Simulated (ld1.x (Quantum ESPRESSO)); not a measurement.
# A TM potential for bromine, from input to tests

Do these settings give a usable potential? It is generated, then checked for transferability, scattering, ghosts and hardness.

Method: ld1.x (Quantum ESPRESSO) 7.5, PBE, scalar-relativistic.

## Step 1: Starting point

The settings as typed:

- element: bromine (Br, Z = 35)
- type: norm-conserving Troullier–Martins (Kleinman–Bylander form)
- frozen core: [Ar] 3d10
- valence charge: 7
- reference configuration: 4s1 4p6
- partial waves: 4p (bound): rc 1.85 bohr; 4d channel at -0.2 Ry: rc 1.75 bohr; 4s (bound): rc 1.45 bohr
- local potential: the s channel
- core correction: a·sin(br)/r model core inside 0.70 bohr

## Step 2: Generating the potential

The input, Br.in:

```
 &input
   title='Br', zed=35., rel=1, dft='PBE', iswitch=3,
   config='[Ar] 3d10 4s1 4p6 4d-2',
   nld=3, rlderiv=2.00, eminld=-4.0, emaxld=5.0, deld=0.02
 /
 &inputp
   pseudotype=2, tm=.true., lloc=0,
   nlcc=.true., rcore=0.70,
   file_pseudopw='Br.UPF', file_wfcaegen='ae.wfc', file_wfcncgen='nc.wfc', file_beta='beta', file_chi='chi'
 /
3
4P  2  1   6.00   0.00  1.85  1.85  0.0
4D  3  2  -2.00  -0.20  1.75  1.75  0.0
4S  1  0   1.00   0.00  1.45  1.45  0.0
 &test
   configts(1)='4s1 4p6'
 /
```

On the command line:

```
$ ld1.x < Br.in > Br.out
```

The output, Br.out (without the banner and most projector matrices):

```text
     Program LD1 v.7.5
     --------------------------- All-electron run ----------------------------

     Br
     scalar relativistic calculation

     atomic number is 35.00
     dft =PBE   lsd =0 sic =0 latt =0  beta=0.20 tr2=1.0E-14
     Exchange-correlation= PBE
                           (   1   4   3   4   0   0   0)
     mesh =1213 r(mesh) =  98.95369 a.u. xmin = -7.00 dx = 0.01250
     1 Ry =  13.60569312 eV, c = 137.03599908

     n l     nl                  e(Ry)          e(Ha)          e(eV)
     1 0     1S 1( 2.00)      -978.9825      -489.4913    -13319.7357
     2 0     2S 1( 2.00)      -127.4960       -63.7480     -1734.6712
     2 1     2P 1( 6.00)      -112.4618       -56.2309     -1530.1209
     3 0     3S 1( 2.00)       -17.6147        -8.8074      -239.6605
     3 1     3P 1( 6.00)       -12.8673        -6.4337      -175.0689
     3 2     3D 1(10.00)        -5.0174        -2.5087       -68.2652
     4 0     4S 1( 1.00)        -1.5380        -0.7690       -20.9252
     4 1     4P 1( 6.00)        -0.6217        -0.3108        -8.4584

     final scf error:  8.4E-15 reached in  36 iterations

     Etot =   -5211.920279 Ry,   -2605.960139 Ha,  -70911.787892 eV

     Ekin =    5324.644509 Ry,    2662.322254 Ha,   72445.479172 eV
     Encl =  -12564.315954 Ry,   -6282.157977 Ha, -170946.227175 eV
     Eh   =    2211.819208 Ry,    1105.909604 Ha,   30093.333382 eV
     Exc  =    -184.068040 Ry,     -92.034020 Ha,   -2504.373272 eV

     normalization and overlap integrals

     s(1S/1S) =  1.000000  <r> =   0.0427  <r2> =    0.0025  r(max) =   0.0279
     s(2S/2S) =  1.000000  <r> =   0.1895  <r2> =    0.0424  r(max) =   0.1584
     s(2P/2P) =  1.000000  <r> =   0.1654  <r2> =    0.0335  r(max) =   0.1280
     s(3S/3S) =  1.000000  <r> =   0.5513  <r2> =    0.3497  r(max) =   0.4817
     s(3P/3P) =  1.000000  <r> =   0.5639  <r2> =    0.3725  r(max) =   0.4817
     s(3D/3D) =  1.000000  <r> =   0.5896  <r2> =    0.4312  r(max) =   0.4305
     s(4S/4S) =  1.000000  <r> =   1.6619  <r2> =    3.1679  r(max) =   1.4115
     s(4P/4P) =  1.000000  <r> =   2.0696  <r2> =    5.0426  r(max) =   1.6606

     ------------------------ End of All-electron run ------------------------

     --------------------- Generating NC pseudopotential ---------------------

      Generating local pot.: lloc=0, matching radius rcloc =   1.4500

      Computing core charge for nlcc:

       r > 0.70 : true rho core
       r < 0.70 : rho core = a sin(br)/r    a=  48.49  b=   3.58

      Integrated core pseudo-charge :  14.60

      Wfc   4P  rcut= 1.858  Using Troullier-Martins method

      Wfc   4D  rcut= 1.768  Using Troullier-Martins method

     ------------------- End of pseudopotential generation -------------------

     [... the all-electron block is printed once more ...]


     Computing logarithmic derivative in   1.99057
     Computing logarithmic derivative in   1.99057
     Computing the partial wave expansion
       no projector for channel:   0
     R is outside the sphere for l=    1 j= 0.00
     R is outside the sphere for l=    2 j= 0.00

     ---------------------- Testing the pseudopotential ----------------------

     Br
     scalar relativistic calculation

     atomic number is 35.00   valence charge is  7.00
     dft =PBE   lsd =0 sic =0 latt =0  beta=0.20 tr2=1.0E-14
     mesh =1213 r(mesh) =  98.95369 xmin = -7.00 dx = 0.01250

     n l     nl             e AE (Ry)        e PS (Ry)    De AE-PS (Ry)
     1 0     4S   1( 1.00)       -1.53798       -1.53799        0.00001
     2 1     4P   1( 6.00)       -0.62168       -0.62168        0.00000

     eps = 5.7E-15  iter =  6

     Etot =   -5211.920279 Ry,   -2605.960139 Ha,  -70911.787892 eV
     Etotps =   -65.056253 Ry,     -32.528126 Ha,    -885.135408 eV

     Ekin =       9.132323 Ry,       4.566161 Ha,     124.251581 eV
     Encl =     -51.273730 Ry,     -25.636865 Ha,    -697.614635 eV
     Ehrt =      22.034735 Ry,      11.017368 Ha,     299.797843 eV
     Ecxc =     -44.912796 Ry,     -22.456398 Ha,    -611.069726 eV
     (Ecc =     -38.969538 Ry,     -19.484769 Ha,    -530.207569 eV)
     Epseu=      -0.036784 Ry,      -0.018392 Ha,      -0.500471 eV

     ---------------------- End of pseudopotential test ----------------------
```

Run time: 3.3 s. Hardware: 1 thread of Intel Xeon 6975P-C, shared host. (Generation and the later configuration tests together.)

Partial waves on a coarse radial grid (AE all-electron, PS pseudo):

| r (bohr) | 4s AE | 4s PS |
| --- | --- | --- |
| 0.093 | 0.2080 | 0.0259 |
| 0.185 | 0.1509 | 0.0536 |
| 0.278 | -0.2065 | 0.0858 |
| 0.370 | -0.4111 | 0.1242 |
| 0.463 | -0.4065 | 0.1722 |
| 0.555 | -0.2626 | 0.2312 |
| 0.648 | -0.0534 | 0.3042 |
| 0.740 | 0.1643 | 0.3896 |
| 0.833 | 0.3656 | 0.4864 |
| 0.925 | 0.5324 | 0.5863 |
| 1.018 | 0.6641 | 0.6824 |
| 1.110 | 0.7591 | 0.7633 |
| 1.203 | 0.8234 | 0.8238 |
| 1.295 | 0.8601 | 0.8601 |
| 1.388 | 0.8747 | 0.8747 |
| 1.480 | 0.8713 | 0.8713 |
| 1.573 | 0.8538 | 0.8538 |
| 1.665 | 0.8260 | 0.8260 |
| 1.758 | 0.7903 | 0.7903 |
| 1.850 | 0.7499 | 0.7499 |
| 1.943 | 0.7060 | 0.7060 |
| 2.035 | 0.6610 | 0.6610 |
| 2.128 | 0.6151 | 0.6151 |
| 2.220 | 0.5704 | 0.5704 |
| 2.313 | 0.5264 | 0.5264 |
| 2.405 | 0.4846 | 0.4846 |

## Step 3: Testing the new file in other configurations

The input, Br.test.in:

```
 &input
   title='Br', zed=35., rel=1, dft='PBE', iswitch=2,
   config='[Ar] 3d10 4s1 4p6 4d-2'
 /
 &test
   file_pseudo='Br.UPF', nconf=8,
   configts(1)='4s1 4p6',
   configts(2)='4s2 4p5',
   configts(3)='4s2 4p4',
   configts(4)='4s2 4p3',
   configts(5)='4s2 4p1',
   configts(6)='4s1 4p5',
   configts(7)='4s2 4p4.5',
   configts(8)='4s2 4p5.3'
 /
```

On the command line:

```
$ ld1.x < Br.test.in > Br.test.out
```

Br.test.out, the pseudopotential blocks:

```text
     ---------------------- Testing the pseudopotential ----------------------

     Br
     scalar relativistic calculation

     atomic number is 35.00   valence charge is  7.00
     dft =PBE   lsd =0 sic =0 latt =0  beta=0.20 tr2=1.0E-14
     mesh =1213 r(mesh) =  98.95369 xmin = -7.00 dx = 0.01250

     n l     nl             e AE (Ry)        e PS (Ry)    De AE-PS (Ry)
     1 0     4S   1( 1.00)       -1.53798       -1.53799        0.00001
     2 1     4P   1( 6.00)       -0.62168       -0.62168        0.00000

     eps = 7.7E-15  iter =  6

     Etot =   -5211.920279 Ry,   -2605.960139 Ha,  -70911.787892 eV
     Etotps =   -65.056252 Ry,     -32.528126 Ha,    -885.135401 eV

     Ekin =       9.132323 Ry,       4.566161 Ha,     124.251584 eV
     Encl =     -51.273729 Ry,     -25.636865 Ha,    -697.614628 eV
     Ehrt =      22.034735 Ry,      11.017367 Ha,     299.797838 eV
     Ecxc =     -44.912796 Ry,     -22.456398 Ha,    -611.069725 eV
     (Ecc =     -38.969538 Ry,     -19.484769 Ha,    -530.207569 eV)
     Epseu=      -0.036784 Ry,      -0.018392 Ha,      -0.500471 eV

     ---------------------- End of pseudopotential test ----------------------

     ---------------------- Testing the pseudopotential ----------------------

     Br
     scalar relativistic calculation

     atomic number is 35.00   valence charge is  7.00
     dft =PBE   lsd =0 sic =0 latt =0  beta=0.20 tr2=1.0E-14
     mesh =1213 r(mesh) =  98.95369 xmin = -7.00 dx = 0.01250

     n l     nl             e AE (Ry)        e PS (Ry)    De AE-PS (Ry)
     1 0     4S   1( 2.00)       -1.47984       -1.47896       -0.00088
     2 1     4P   1( 5.00)       -0.57767       -0.57746       -0.00021

     eps = 7.4E-15  iter = 16

     Etot =   -5212.829535 Ry,   -2606.414768 Ha,  -70924.158959 eV
     Etotps =   -65.965227 Ry,     -32.982613 Ha,    -897.502632 eV
     dEtot_ae =      -0.909257 Ry
     dEtot_ps =      -0.908975 Ry,   Delta E=      -0.000282 Ry

     Ekin =       8.506121 Ry,       4.253061 Ha,     115.731676 eV
     Encl =     -51.769300 Ry,     -25.884650 Ha,    -704.357206 eV
     Ehrt =      22.372049 Ry,      11.186024 Ha,     304.387231 eV
     Ecxc =     -45.042710 Ry,     -22.521355 Ha,    -612.837287 eV
     (Ecc =     -38.969538 Ry,     -19.484769 Ha,    -530.207569 eV)
     Epseu=      -0.031387 Ry,      -0.015694 Ha,      -0.427046 eV

     ---------------------- End of pseudopotential test ----------------------

     ---------------------- Testing the pseudopotential ----------------------

     Br
     scalar relativistic calculation

     atomic number is 35.00   valence charge is  7.00
     dft =PBE   lsd =0 sic =0 latt =0  beta=0.20 tr2=1.0E-14
     mesh =1213 r(mesh) =  98.95369 xmin = -7.00 dx = 0.01250

     n l     nl             e AE (Ry)        e PS (Ry)    De AE-PS (Ry)
     1 0     4S   1( 2.00)       -2.23398       -2.23361       -0.00038
     2 1     4P   1( 4.00)       -1.28406       -1.28407        0.00001

     eps = 1.7E-16  iter =  9

     Etot =   -5211.906836 Ry,   -2605.953418 Ha,  -70911.604995 eV
     Etotps =   -65.042506 Ry,     -32.521253 Ha,    -884.948371 eV
     dEtot_ae =       0.013443 Ry
     dEtot_ps =       0.013746 Ry,   Delta E=      -0.000304 Ry

     Ekin =       7.963418 Ry,       3.981709 Ha,     108.347819 eV
     Encl =     -46.089103 Ry,     -23.044551 Ha,    -627.074192 eV
     Ehrt =      17.497933 Ry,       8.748967 Ha,     238.071507 eV
     Ecxc =     -44.388514 Ry,     -22.194257 Ha,    -603.936498 eV
     (Ecc =     -38.969538 Ry,     -19.484769 Ha,    -530.207569 eV)
     Epseu=      -0.026240 Ry,      -0.013120 Ha,      -0.357007 eV

     ---------------------- End of pseudopotential test ----------------------

     ---------------------- Testing the pseudopotential ----------------------

     Br
     scalar relativistic calculation

     atomic number is 35.00   valence charge is  7.00
     dft =PBE   lsd =0 sic =0 latt =0  beta=0.20 tr2=1.0E-14
     mesh =1213 r(mesh) =  98.95369 xmin = -7.00 dx = 0.01250

     n l     nl             e AE (Ry)        e PS (Ry)    De AE-PS (Ry)
     1 0     4S   1( 2.00)       -3.07502       -3.07604        0.00102
     2 1     4P   1( 3.00)       -2.07453       -2.07530        0.00077

     eps = 3.7E-15  iter =  9

     Etot =   -5210.233974 Ry,   -2605.116987 Ha,  -70888.844544 eV
     Etotps =   -63.369026 Ry,     -31.684513 Ha,    -862.179520 eV
     dEtot_ae =       1.686305 Ry
     dEtot_ps =       1.687226 Ry,   Delta E=      -0.000921 Ry

     Ekin =       7.099428 Ry,       3.549714 Ha,      96.592635 eV
     Encl =     -39.650733 Ry,     -19.825366 Ha,    -539.475705 eV
     Ehrt =      12.836618 Ry,       6.418309 Ha,     174.651083 eV
     Ecxc =     -43.634795 Ry,     -21.817398 Ha,    -593.681633 eV
     (Ecc =     -38.969538 Ry,     -19.484769 Ha,    -530.207569 eV)
     Epseu=      -0.019543 Ry,      -0.009772 Ha,      -0.265900 eV

     ---------------------- End of pseudopotential test ----------------------

     ---------------------- Testing the pseudopotential ----------------------

     Br
     scalar relativistic calculation

     atomic number is 35.00   valence charge is  7.00
     dft =PBE   lsd =0 sic =0 latt =0  beta=0.20 tr2=1.0E-14
     mesh =1213 r(mesh) =  98.95369 xmin = -7.00 dx = 0.01250

     n l     nl             e AE (Ry)        e PS (Ry)    De AE-PS (Ry)
     1 0     4S   1( 2.00)       -4.94764       -4.95499        0.00735  !
     2 1     4P   1( 1.00)       -3.84312       -3.84707        0.00395

     eps = 1.3E-16  iter =  7

     Etot =   -5204.353576 Ry,   -2602.176788 Ha,  -70808.837653 eV
     Etotps =   -57.483215 Ry,     -28.741608 Ha,    -782.098987 eV
     dEtot_ae =       7.566703 Ry
     dEtot_ps =       7.573037 Ry,   Delta E=      -0.006334 Ry

     Ekin =       4.418429 Ry,       2.209215 Ha,      60.115795 eV
     Encl =     -25.080162 Ry,     -12.540081 Ha,    -341.232988 eV
     Ehrt =       5.135411 Ry,       2.567706 Ha,      69.870827 eV
     Ecxc =     -41.951507 Ry,     -20.975753 Ha,    -570.779324 eV
     (Ecc =     -38.969538 Ry,     -19.484769 Ha,    -530.207569 eV)
     Epseu=      -0.005387 Ry,      -0.002694 Ha,      -0.073297 eV

     ---------------------- End of pseudopotential test ----------------------

     ---------------------- Testing the pseudopotential ----------------------

     Br
     scalar relativistic calculation

     atomic number is 35.00   valence charge is  7.00
     dft =PBE   lsd =0 sic =0 latt =0  beta=0.20 tr2=1.0E-14
     mesh =1213 r(mesh) =  98.95369 xmin = -7.00 dx = 0.01250

     n l     nl             e AE (Ry)        e PS (Ry)    De AE-PS (Ry)
     1 0     4S   1( 1.00)       -2.29409       -2.29508        0.00099
     2 1     4P   1( 5.00)       -1.33246       -1.33299        0.00054

     eps = 1.0E-15  iter =  9

     Etot =   -5210.951055 Ry,   -2605.475528 Ha,  -70898.600937 eV
     Etotps =   -64.086653 Ry,     -32.043327 Ha,    -871.943336 eV
     dEtot_ae =       0.969223 Ry
     dEtot_ps =       0.969599 Ry,   Delta E=      -0.000376 Ry

     Ekin =       8.617053 Ry,       4.308526 Ha,     117.240975 eV
     Encl =     -45.601812 Ry,     -22.800906 Ha,    -620.444260 eV
     Ehrt =      17.179687 Ry,       8.589843 Ha,     233.741548 eV
     Ecxc =     -44.249913 Ry,     -22.124957 Ha,    -602.050744 eV
     (Ecc =     -38.969538 Ry,     -19.484769 Ha,    -530.207569 eV)
     Epseu=      -0.031667 Ry,      -0.015834 Ha,      -0.430857 eV

     ---------------------- End of pseudopotential test ----------------------

     ---------------------- Testing the pseudopotential ----------------------

     Br
     scalar relativistic calculation

     atomic number is 35.00   valence charge is  7.00
     dft =PBE   lsd =0 sic =0 latt =0  beta=0.20 tr2=1.0E-14
     mesh =1213 r(mesh) =  98.95369 xmin = -7.00 dx = 0.01250

     n l     nl             e AE (Ry)        e PS (Ry)    De AE-PS (Ry)
     1 0     4S   1( 2.00)       -1.84438       -1.84366       -0.00072
     2 1     4P   1( 4.50)       -0.91887       -0.91871       -0.00016

     eps = 1.0E-15  iter = 11

     Etot =   -5212.456550 Ry,   -2606.228275 Ha,  -70919.084238 eV
     Etotps =   -65.592271 Ry,     -32.796136 Ha,    -892.428313 eV
     dEtot_ae =      -0.536272 Ry
     dEtot_ps =      -0.536019 Ry,   Delta E=      -0.000252 Ry

     Ekin =       8.275193 Ry,       4.137596 Ha,     112.589733 eV
     Encl =     -49.037568 Ry,     -24.518784 Ha,    -667.190101 eV
     Ehrt =      19.929694 Ry,       9.964847 Ha,     271.157307 eV
     Ecxc =     -44.730531 Ry,     -22.365265 Ha,    -608.589878 eV
     (Ecc =     -38.969538 Ry,     -19.484769 Ha,    -530.207569 eV)
     Epseu=      -0.029059 Ry,      -0.014530 Ha,      -0.395373 eV

     ---------------------- End of pseudopotential test ----------------------

     ---------------------- Testing the pseudopotential ----------------------

     Br
     scalar relativistic calculation

     atomic number is 35.00   valence charge is  7.00
     dft =PBE   lsd =0 sic =0 latt =0  beta=0.20 tr2=1.0E-14
     mesh =1213 r(mesh) =  98.95369 xmin = -7.00 dx = 0.01250

     n l     nl             e AE (Ry)        e PS (Ry)    De AE-PS (Ry)
     1 0     4S   1( 2.00)       -1.27532       -1.27442       -0.00090
     2 1     4P   1( 5.30)       -0.38640       -0.38620       -0.00019

     eps = 6.1E-15  iter = 18

     Etot =   -5212.973845 Ry,   -2606.486922 Ha,  -70926.122387 eV
     Etotps =   -66.109501 Ry,     -33.054751 Ha,    -899.465587 eV
     dEtot_ae =      -1.053566 Ry
     dEtot_ps =      -1.053249 Ry,   Delta E=      -0.000317 Ry

     Ekin =       8.605563 Ry,       4.302782 Ha,     117.084650 eV
     Encl =     -53.287118 Ry,     -26.643559 Ha,    -725.008172 eV
     Ehrt =      23.817365 Ry,      11.908683 Ha,     324.051760 eV
     Ecxc =     -45.212802 Ry,     -22.606401 Ha,    -615.151503 eV
     (Ecc =     -38.969538 Ry,     -19.484769 Ha,    -530.207569 eV)
     Epseu=      -0.032510 Ry,      -0.016255 Ha,      -0.442322 eV

     ---------------------- End of pseudopotential test ----------------------
```

Energies count from the reference configuration 4s1 4p6; the error is all-electron less pseudo. The frozen-core shift comes from a second all-electron run, not shown, with the core orbitals held at their reference shape; it is that run's ΔE less the relaxed one.

```csv
valence configuration,charge,ΔE all-electron (eV),error AE − PS (meV),frozen-core shift (meV)
4s2 4p5,0,-12.371,-3.8,+3.9
4s2 4p4,+1,0.183,-4.1,+2.0
4s2 4p3,+2,22.943,-13,+9.8
4s2 4p1,+4,102.950,-86,+162
4s1 4p5,+1,13.187,-5.1,+3.7
4s2 4p4.5,+0.5,-7.296,-3.4,+2.6
4s2 4p5.3,-0.3,-14.334,-4.3,+4.6
```

## Step 4: Does it scatter like the atom?

Taken from the files of the generation run. The phase is arctan(r·u′/u) with u = r·R, unwrapped, with energies in Ry. A pole is an energy at which the radial function vanishes at the test radius. The pseudo phase is shifted by a multiple of π to meet the all-electron one at the reference energy. Levels narrower than the energy grid can be missing from the poles. The last column is the largest difference on the grid between −1 and +1 Ry.

| channel | radius (bohr) | reference (Ry) | poles AE | poles PS | window around the reference with phases within 0.05 rad (Ry) | largest difference near zero (rad) |
| --- | --- | --- | --- | --- | --- | --- |
| s | 1.99 | -1.54 | 0.32 | 0.29 | below 3.8 | 0.004 |
| p | 1.99 | -0.62 | 1.99 | 2.05 | the whole range | 0.002 |
| d | 1.99 | -0.20 | 4.82 | 4.99 | the whole range | 0.005 |

Phases (rad) along the scan:

| E (Ry) | d AE | d PS | s AE | s PS |
| --- | --- | --- | --- | --- |
| -4.00 | 1.334 | 1.324 | 1.174 | 1.172 |
| -3.52 | 1.315 | 1.309 | 1.095 | 1.093 |
| -3.04 | 1.295 | 1.291 | 0.955 | 0.953 |
| -2.56 | 1.272 | 1.269 | 0.654 | 0.651 |
| -2.08 | 1.243 | 1.241 | -0.067 | -0.069 |
| -1.60 | 1.206 | 1.204 | -0.886 | -0.886 |
| -1.12 | 1.155 | 1.155 | -1.252 | -1.252 |
| -0.64 | 1.083 | 1.083 | -1.417 | -1.418 |
| -0.16 | 0.971 | 0.971 | -1.510 | -1.511 |
| 0.32 | 0.778 | 0.777 | -1.571 | -1.574 |
| 0.80 | 0.409 | 0.404 | -1.618 | -1.622 |
| 1.28 | -0.216 | -0.228 | -1.656 | -1.662 |
| 1.76 | -0.796 | -0.806 | -1.692 | -1.700 |
| 2.24 | -1.117 | -1.123 | -1.727 | -1.738 |
| 2.72 | -1.290 | -1.292 | -1.764 | -1.780 |
| 3.20 | -1.394 | -1.393 | -1.806 | -1.831 |
| 3.68 | -1.464 | -1.460 | -1.857 | -1.899 |
| 4.16 | -1.516 | -1.509 | -1.925 | -1.996 |
| 4.64 | -1.557 | -1.547 | -2.021 | -2.156 |

## Step 5: Cutoff and ghost test in a Bessel basis

This step uses the generator's waves and projectors in a separate script. Basis: spherical Bessel functions vanishing at 20 bohr, q² up to the cutoff; potential fixed at the reference.

All-electron valence levels (Ry): 4p -0.6217, 4s -1.5380. The lowest levels of each channel (Ry) by cutoff; the last column sums, over occupied levels, occupation times the distance from the level at 400 Ry. A positive value at high cutoff is not a bound level.

| cutoff (Ry) | p #1 | p #2 | d #1 | s #1 | f #1 | Σ f·Δε (mRy) |
| --- | --- | --- | --- | --- | --- | --- |
| 8 | -0.6472 | 0.0290 | -0.8340 | -1.3240 | 0.1182 | 367.0 |
| 15 | -8.3334 | -0.5881 | -25.4592 | -1.4897 | 0.1182 | 249.4 |
| 25 | -45.4147 | -0.6206 | -316.9986 | -1.5267 | 0.1182 | 18.1 |
| 40 | -74.6237 | -0.6214 | -887.6614 | -1.5323 | 0.1182 | 7.5 |
| 55 | -76.2476 | -0.6216 | -997.9678 | -1.5372 | 0.1182 | 1.0 |
| 60 | -77.0855 | -0.6217 | -999.4834 | -1.5375 | 0.1182 | 0.6 |
| 80 | -82.0024 | -0.6217 | -1002.4241 | -1.5377 | 0.1182 | 0.4 |
| 400 | -83.0790 | -0.6217 | -1005.2722 | -1.5380 | 0.1182 | 0.0 |

The sum stays within 10 mRy from 40 Ry and within 1 mRy from 60 Ry. The sum leaves out empty levels, which can need more. Ghost test: ghost states, bound below the all-electron valence or empty levels of the same l: d at -13677.4 eV, p at -1130.3 eV.

## Step 6: Outcome

| quantity | value |
| --- | --- |
| cutoffs for 10 and 1 mRy, occupied levels | 40 Ry and 60 Ry |
| bound ghosts | d at -13677.43 eV, p at -1130.35 eV |
| largest test error (AE − PS) | -86 meV, for 4s2 4p1 |
| largest phase difference near zero energy, channels read | 0.005 rad |

**Reading.** A bound ghost (d, p) makes it unfit for use: electrons can fall into a state that the atom doesn't have. By total energies transferability is fair: the largest error is 86 meV on 103.0 eV, for 4s2 4p1. That test lies far up in energy; among those under 40 eV, nearer to bonding, the largest error is 13 meV. It counts as of middling hardness, with 40 Ry needed at the looser tolerance. The slowest occupied level is 4s: taken alone it needs 55 Ry to come within 1 mRy, against 30 Ry for 4p. Near zero energy the phases of the channels with partial waves agree within 0.005 rad.
